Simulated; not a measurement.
# A two-dimensional sheet of ZrTeSe of the 1H type: a line through an energy map

One line of a two-coordinate grid on a two-dimensional sheet of ZrTeSe of the 1H type (3 atoms in the cell): lattice constant a of the sheet (both vectors scaled alike) is varied, at thickness: height of Se2 above Te3, all heights scaled alike = 3.779 Å.

Method: DFT PBE+D3(BJ), scalar-relativistic, plane waves, PAW.

20 further runs of the same task are left out: 20 set aside as unsound or not needed.

### 1 The structure to begin with

Symmetry: P3m1, No. 156, trigonal system. The conventional cell has a = 3.578 Å, b = 3.578 Å, c = 32.000 Å, α = 90.00°, β = 90.00°, γ = 120.00°. Zr (site symmetry 3m) has 3 Se at 2.66 Å and 3 Te at 2.95 Å as nearest neighbours. Se (site symmetry 3m) is surrounded by 3 Zr at 2.66 Å. Around Te (site symmetry 3m) lie 3 Zr at 2.95 Å.

As a file:

```
Zr Se Te
1.0
     3.57800    0.00000    0.00000
    -1.78900    3.09864    0.00000
     0.00000    0.00000   32.00000
Zr Se Te
1 1 1
Direct
  0.00000 0.00000 0.50457
  0.33333 0.66667 0.55696
  0.33333 0.66667 0.43887
```

This is the geometry of the first run shown, built on a cell relaxed beforehand with the same method.

### 2 Plan of the line

Atoms count from 1 in the order of the input.

The lattice constant and the thickness of a sheet are varied, nothing relaxed.

The axes are (1) lattice constant a of the sheet (both vectors scaled alike): 7 values from 3.578 to 3.955 Å; (2) thickness: height of Se2 above Te3, all heights scaled alike: 7 values from 3.318 to 3.779 Å.

Nothing else is relaxed. Points are written as (first, second).

### 3 The run at (3.578 Å, 3.779 Å)

The sheet is isolated along c: the input cuts the Coulomb interaction between periodic copies.

The input, input.yaml:

```yaml
crystal:
  lattice:
    - [3.578, 0.0, 0.0]
    - [-1.789, 3.0986388947, 0.0]
    - [0.0, 0.0, 32.0]
  atoms:
    - { symbol: Zr, position: [0.0, 0.0, 0.5045742343] }
    - { symbol: Se, position: [0.3333333333, 0.6666666667, 0.5569626242] }
    - { symbol: Te, position: [0.3333333333, 0.6666666667, 0.4388688742] }
  periodic: [true, true, false]
basis:
  ecutwfc: 420
kpoints:
  mp_grid: { grid: [12, 12, 1] }
hamiltonian:
  xc: pbe
  dispersion: d3bj
scf:
  occupations: { method: gaussian, width: 0.02 }
output:
  forces: true
  stress: true
  eigenvalues: true
```

The run is started by

```sh
$ dft run input.yaml --threads 1 --pin off --max-ram 3072MiB --backend cpu --events-out ev --progress --plain --runs-dir out
```

Standard output (excerpt; [...] marks lines left out):

```text
Warning: RAYON_NUM_THREADS=1 ignored (pool sized by the plan → 1); use --threads N
[...]
Pseudopotentials: kind: paw
Pseudopotential: Zr, paw, valence charge 12, recommended cutoff 420 eV (normal), Zr.paw
Pseudopotential: Se, paw, valence charge 16, recommended cutoff 420 eV (normal), Se.paw
Pseudopotential: Te, paw, valence charge 16, recommended cutoff 420 eV (normal), Te.paw
Functional definition: PBE
[...]
Crystal: 3 atoms, lattice volume = 354.782 Å³
Basis set: ecut = 420 eV, 6785 PW (Γ), exchange–correlation on 48×48×432 points (8 copies of the dense FFT grid, shifted against one another)
Bands: 27, of which v1, the nominal top of the filled ones, is band 22 counted from 1 (21 counted from 0)
Symmetry: 6 space group operations
Space group: P3m1 (ITA 156), of the structure as read, at distance tolerance 7.1e-5 Å
k-points: 19 of 144 (time reversal used)
[...]
SCF iter   1: F=—  HF=-16636.663509 eV  |F-HF|=—  |Δ(HF+E_count)|=         —  Δρ=3.39e-3  dr2=4.93e-1  ethr=1.77e-3  ⟨swp⟩=15.0  Hψ=3659  notcnv=0
[...]
SCF iter   9: F=-16636.634649 eV  HF=-16636.634649 eV  |F-HF|=2.90e-8  |Δ(HF+E_count)|=   2.41e-7  Δρ=2.76e-6  dr2=7.64e-8  ethr=2.27e-10  ⟨swp⟩=15.6  Hψ=2753  notcnv=0
[...]
SCF converged after 9 iterations
Free energy (F): -16636.634649 eV
[...]
E sigma→0 (E₀):  -16636.634004 eV
Entropy (-TS):   -0.001290 eV (-0.430 meV/atom)
Fermi energy:    -5.063000 eV
[...]
--- Forces (eV/Å), atoms counted from 1 ---
  atom   1  Zr     0.00000000    -0.00000000     0.10408441
  atom   2  Se    -0.00000000    -0.00000000    -0.34675509
  atom   3  Te     0.00000000     0.00000000     0.24264812
[...]
--- 2D stress c σ (N/m, compression-positive) ---
        2.798531       0.000000       0.000000
       -0.000000       2.798531       0.000000
        0.000000       0.000000       0.000000
  P = ½ c Tr σ = 2.7985 N/m
--- Band table (eV; the first three rows and the last of 19) ---
[...]
  ° read free of the cell's end (the report's vacuum.weakly_bound_levels)
```

It took 16 s on 1 thread of Intel Xeon Platinum 8375C at 2.90GHz (Ice Lake), shared host; peak memory 0.62 GiB.

Read from this run: work function 5.18 eV (top face), 4.94 eV (bottom face).

### 4 Point (3.641 Å, 3.779 Å)

Edit input.yaml of step 3 so:

```diff
@@ -2,4 +2,4 @@
   lattice:
-    - [3.578, 0.0, 0.0]
-    - [-1.789, 3.0986388947, 0.0]
+    - [3.641, 0.0, 0.0]
+    - [-1.8205, 3.1531984952, 0.0]
     - [0.0, 0.0, 32.0]
```

The run is started by

```sh
$ dft run input.yaml --threads 1 --pin off --max-ram 3072MiB --backend cpu --events-out ev --progress --plain --runs-dir out
```

Standard output:

```text
[... 37 lines left out ...]
SCF 1 converged in 9 iterations: F = -16636.684201 eV  dr2 = 4.63e-8
SCF converged after 9 iterations
Free energy (F): -16636.684201 eV
Harris-Foulkes:  -16636.684201 eV  (|F-HF|=6.65e-9)
Internal energy: -16636.683616 eV  (E = F + TS)
E sigma→0 (E₀):  -16636.683909 eV
Entropy (-TS):   -0.000586 eV (-0.195 meV/atom)
Fermi energy:    -5.116777 eV
--- Per-component energies (eV) ---
  E_band       = -1393.468072
  E_kinetic    = 632.425815
  E_local      = -96714.460699  (includes V_loc(G=0)·N_el)
  E_nonlocal   = -826.803862
  E_hartree    = 48075.172634
  E_xc         = -390.768266
  E_vxc        = -393.986854  (∫ρ·V_xc dr)
  E_paw        = -9527.396095  (= ΣΔE_a)
  E_vpaw       = -240.976499  (= ΣTr[D̂ρ^β])
  E_aug_tail   = -0.000728  (compensation charges beyond the density's cutoff)
  E_ewald      = 42116.102294
  E_disp       = -0.954709  (pairwise vdW)
  E_smearing   = -0.000586  (= −TS)
  E_closure    = 0.000000  (closes the sum)
  Σ components = -16636.684201   (vs F -16636.684201, Δ=0.00e0)
--- Forces (eV/Å), atoms counted from 1 ---
  atom   1  Zr     0.00000000    -0.00000000    -0.00449158
  atom   2  Se    -0.00000000    -0.00000000    -0.63799476
  atom   3  Te     0.00000000     0.00000000     0.64241910
  max |Σ_I F_I| component: 6.72e-5 eV/Å
--- 2D stress c σ (N/m, compression-positive) ---
        1.188693       0.000000       0.000000
        0.000000       1.188693       0.000000
        0.000000       0.000000       0.000000
  P = ½ c Tr σ = 1.1887 N/m
--- Band table (eV; the first three rows and the last of 19) ---
  k-point 0: bands = ["-54.2867", "-52.2769", "-52.2769", "-52.2732", "-52.2687", "-52.2687", "-41.2664", "-41.2664", "-41.2122", "-41.2122", "-41.1971", "-32.3048", "-32.2410", "-32.2410", "-18.1361", "-16.5004", "-9.6140", "-6.9296", "-6.6716", "-6.6716", "-4.9076", "-4.9076", "-4.2626", "-2.0025", "-2.0025", "-1.9676", "-1.9676"]
  k-point 1: bands = ["-54.2854", "-52.2769", "-52.2768", "-52.2731", "-52.2687", "-52.2687", "-41.2664", "-41.2655", "-41.2125", "-41.2123", "-41.1967", "-32.3010", "-32.2578", "-32.2447", "-18.0851", "-16.4363", "-9.5137", "-7.1435", "-6.7052", "-6.6616", "-5.1871", "-5.0059", "-4.2932", "-2.3562", "-2.1020", "-2.0918", "-1.8212"]
  k-point 2: bands = ["-54.2821", "-52.2769", "-52.2766", "-52.2730", "-52.2687", "-52.2685", "-41.2664", "-41.2630", "-41.2134", "-41.2125", "-41.1954", "-32.3067", "-32.2874", "-32.2550", "-17.9447", "-16.2475", "-9.2367", "-7.6705", "-6.8463", "-6.6729", "-5.8744", "-5.1837", "-4.4812", "-2.8177", "-2.2771", "-2.1098", "-1.4921"]
  k-point 18: bands = ["-54.2660", "-52.2770", "-52.2752", "-52.2726", "-52.2682", "-52.2682", "-41.2592", "-41.2584", "-41.2160", "-41.2156", "-41.1894", "-32.4303", "-32.3956", "-32.2366", "-17.2464", "-14.9034", "-9.0123", "-8.7297", "-8.2929", "-7.8774", "-7.6000", "-6.6381", "-4.3225", "-2.5623", "-1.9943", "-1.4854", "-0.3726"]
```

Run time: 19 s. Hardware: 1 thread of Intel Xeon Platinum 8375C at 2.90GHz (Ice Lake), shared host; peak memory 0.62 GiB.

From the log: work function 5.19 eV (top face), 5.05 eV (bottom face).

### 5 Grid point (3.704 Å, 3.779 Å)

Edit input.yaml of step 4 so:

```diff
@@ -2,4 +2,4 @@
   lattice:
-    - [3.641, 0.0, 0.0]
-    - [-1.8205, 3.1531984952, 0.0]
+    - [3.704, 0.0, 0.0]
+    - [-1.852, 3.2077580956, 0.0]
     - [0.0, 0.0, 32.0]
```

The run is started by

```sh
$ dft run input.yaml --threads 1 --pin off --max-ram 3072MiB --backend cpu --events-out ev --progress --plain --runs-dir out
```

Standard output (excerpt; [...] marks lines left out):

```text
[...]
SCF converged after 9 iterations
Free energy (F): -16636.691306 eV
[...]
E sigma→0 (E₀):  -16636.690851 eV
Entropy (-TS):   -0.000909 eV (-0.303 meV/atom)
Fermi energy:    -5.146959 eV
[...]
--- Forces (eV/Å), atoms counted from 1 ---
  atom   1  Zr     0.00000000    -0.00000000    -0.04296373
  atom   2  Se    -0.00000000    -0.00000000    -0.86750199
  atom   3  Te     0.00000000    -0.00000000     0.91046471
[...]
--- 2D stress c σ (N/m, compression-positive) ---
       -0.449947       0.000000       0.000000
        0.000000      -0.449947       0.000000
        0.000000       0.000000       0.000000
  P = ½ c Tr σ = -0.4499 N/m
--- Band table (eV; the first three rows and the last of 19) ---
[...]
```

Wall time 19 s (1 thread of Intel Xeon Platinum 8375C at 2.90GHz (Ice Lake), shared host); peak memory 0.63 GiB.

This gives work function 5.20 eV (top face), 5.09 eV (bottom face).

### 6 Point (3.829 Å, 3.779 Å)

Edit input.yaml of step 5 so:

```diff
@@ -2,4 +2,4 @@
   lattice:
-    - [3.704, 0.0, 0.0]
-    - [-1.852, 3.2077580956, 0.0]
+    - [3.829, 0.0, 0.0]
+    - [-1.9145, 3.3160112711, 0.0]
     - [0.0, 0.0, 32.0]
```

The run is started by

```sh
$ dft run input.yaml --threads 1 --pin off --max-ram 3072MiB --backend cpu --events-out ev --progress --plain --runs-dir out
```

Standard output (excerpt; [...] marks lines left out):

```text
Warning: RAYON_NUM_THREADS=1 ignored (pool sized by the plan → 1); use --threads N
[...]
[... 5 set-up lines as earlier in the session ...]
[...]
Crystal: 3 atoms, lattice volume = 406.304 Å³
Basis set: ecut = 420 eV, 7919 PW (Γ), exchange–correlation on 54×54×432 points (8 copies of the dense FFT grid, shifted against one another)
Bands: 27, of which v1, the nominal top of the filled ones, is band 22 counted from 1 (21 counted from 0)
[... 1 set-up line as earlier in the session ...]
Space group: P3m1 (ITA 156), of the structure as read, at distance tolerance 7.4e-5 Å
k-points: 19 of 144 (time reversal used)
[...]
SCF iter   1: F=—  HF=-16636.634901 eV  |F-HF|=—  |Δ(HF+E_count)|=         —  Δρ=3.12e-3  dr2=4.73e-1  ethr=1.77e-3  ⟨swp⟩=14.1  Hψ=3395  notcnv=0
[...]
SCF iter  10: F=-16636.602078 eV  HF=-16636.602078 eV  |F-HF|=1.05e-8  |Δ(HF+E_count)|=   4.82e-8  Δρ=4.54e-7  dr2=1.23e-9  ethr=2.27e-10  ⟨swp⟩=3.8  Hψ=1919  notcnv=0
[...]
SCF converged after 10 iterations
Free energy (F): -16636.602078 eV
[...]
E sigma→0 (E₀):  -16636.602078 eV
Fermi energy:    -5.247243 eV
[...]
--- Forces (eV/Å), atoms counted from 1 ---
  atom   1  Zr    -0.00000000    -0.00000000    -0.12969255
  atom   2  Se    -0.00000000    -0.00000000    -1.23065886
  atom   3  Te     0.00000000    -0.00000000     1.36035612
[...]
--- 2D stress c σ (N/m, compression-positive) ---
       -3.088994       0.000000       0.000000
        0.000000      -3.088994       0.000000
        0.000000       0.000000       0.000000
  P = ½ c Tr σ = -3.0890 N/m
--- Band table (eV; the first three rows and the last of 19) ---
[...]
```

Wall time 20 s (1 thread of Intel Xeon Platinum 8375C at 2.90GHz (Ice Lake), shared host); peak memory 0.66 GiB.

Read from this run: gap on the mesh 0.14 eV (a mesh can miss band crossings, so it may be none).

### 7 Grid point (3.892 Å, 3.779 Å)

Edit input.yaml of step 6 so:

```diff
@@ -2,4 +2,4 @@
   lattice:
-    - [3.829, 0.0, 0.0]
-    - [-1.9145, 3.3160112711, 0.0]
+    - [3.892, 0.0, 0.0]
+    - [-1.946, 3.3705708715, 0.0]
     - [0.0, 0.0, 32.0]
```

The run is started by

```sh
$ dft run input.yaml --threads 1 --pin off --max-ram 3072MiB --backend cpu --events-out ev --progress --plain --runs-dir out
```

Standard output (excerpt; [...] marks lines left out):

```text
[...]
SCF converged after 9 iterations
Free energy (F): -16636.504324 eV
[...]
E sigma→0 (E₀):  -16636.504324 eV
Fermi energy:    -5.313564 eV
[...]
--- Forces (eV/Å), atoms counted from 1 ---
  atom   1  Zr     0.00000000     0.00000000    -0.11079263
  atom   2  Se    -0.00000000    -0.00000000    -1.36657983
  atom   3  Te     0.00000000    -0.00000000     1.47741587
[...]
--- 2D stress c σ (N/m, compression-positive) ---
       -4.312556       0.000000       0.000000
        0.000000      -4.312556       0.000000
        0.000000       0.000000       0.000000
  P = ½ c Tr σ = -4.3126 N/m
--- Band table (eV; the first three rows and the last of 19) ---
[...]
```

Run time: 24 s. Hardware: 1 thread of Intel Xeon Platinum 8375C at 2.90GHz (Ice Lake), shared host; peak memory 0.67 GiB.

From the log: gap on the mesh 0.25 eV (a mesh can miss band crossings, so it may be none).

### 8 Point (3.955 Å, 3.779 Å)

Edit input.yaml of step 7 so:

```diff
@@ -2,4 +2,4 @@
   lattice:
-    - [3.892, 0.0, 0.0]
-    - [-1.946, 3.3705708715, 0.0]
+    - [3.955, 0.0, 0.0]
+    - [-1.9775, 3.425130472, 0.0]
     - [0.0, 0.0, 32.0]
```

The run is started by

```sh
$ dft run input.yaml --threads 1 --pin off --max-ram 3072MiB --backend cpu --events-out ev --progress --plain --runs-dir out
```

Standard output (excerpt; [...] marks lines left out):

```text
Warning: RAYON_NUM_THREADS=1 ignored (pool sized by the plan → 1); use --threads N
[...]
[... 5 set-up lines as earlier in the session ...]
[...]
Crystal: 3 atoms, lattice volume = 433.485 Å³
Basis set: ecut = 420 eV, 8591 PW (Γ), exchange–correlation on 54×54×432 points (8 copies of the dense FFT grid, shifted against one another)
Bands: 27, of which v1, the nominal top of the filled ones, is band 22 counted from 1 (21 counted from 0)
[... 1 set-up line as earlier in the session ...]
Space group: P3m1 (ITA 156), of the structure as read, at distance tolerance 7.6e-5 Å
k-points: 19 of 144 (time reversal used)
[...]
SCF iter   1: F=—  HF=-16636.401892 eV  |F-HF|=—  |Δ(HF+E_count)|=         —  Δρ=2.85e-3  dr2=3.96e-1  ethr=1.77e-3  ⟨swp⟩=13.2  Hψ=3294  notcnv=0
[...]
SCF iter   9: F=-16636.374674 eV  HF=-16636.374674 eV  |F-HF|=3.28e-8  |Δ(HF+E_count)|=   6.88e-8  Δρ=1.91e-6  dr2=6.01e-8  ethr=2.27e-10  ⟨swp⟩=14.6  Hψ=3091  notcnv=0
[...]
SCF converged after 9 iterations
Free energy (F): -16636.374674 eV
[...]
E sigma→0 (E₀):  -16636.374674 eV
Fermi energy:    -5.373901 eV
[...]
--- Forces (eV/Å), atoms counted from 1 ---
  atom   1  Zr     0.00000000    -0.00000000    -0.09260084
  atom   2  Se    -0.00000000    -0.00000000    -1.48318967
  atom   3  Te     0.00000000    -0.00000000     1.57581834
[...]
--- 2D stress c σ (N/m, compression-positive) ---
       -5.360290       0.000000       0.000000
        0.000000      -5.360290       0.000000
        0.000000       0.000000       0.000000
  P = ½ c Tr σ = -5.3603 N/m
--- Band table (eV; the first three rows and the last of 19) ---
[...]
```

Wall time 22 s (1 thread of Intel Xeon Platinum 8375C at 2.90GHz (Ice Lake), shared host); peak memory 0.68 GiB.

This gives gap on the mesh 0.37 eV (a mesh can miss band crossings, so it may be none).

### 9 What came out

```
lattice constant a of the sheet (both vectors scaled alike) (Å)  step  energy (meV/atom)  slope (meV/atom per Å)  band gap on the k-mesh (eV)
                                                          3.578     3                 19                    −361                         0.00
                                                          3.641     4                2.4                    −156                         0.00
                                                          3.704     5                  0                      60                         0.00
                                                          3.767     –                  9                     239                         0.01
                                                          3.829     6                 30                     426                         0.14
                                                          3.892     7                 62                     605                         0.25
                                                          3.955     8                106                     764                         0.37
```

Energies count from the lowest point of the line. Rows without a step come from runs not printed here or follow by symmetry. Slopes come from the forces (and the stress, where the cell changes), not from differences of energies.

What this shows: The lowest point of the line is at 3.704 Å. A fit to energies and slopes at the lowest point and its two neighbours puts the minimum at 3.6829 Å, with a curvature of about 3000 meV/atom per Å². The highest point computed, at 3.955 Å, lies 106 meV/atom above the lowest. The gap on the mesh reads zero on part of the line; semilocal functionals close small gaps early. This is one cut through a surface in two coordinates; the map's lowest point lies off it. The gap on the mesh closes on part of the grid. Spin-orbit coupling is left out, which matters for the bands of Te.
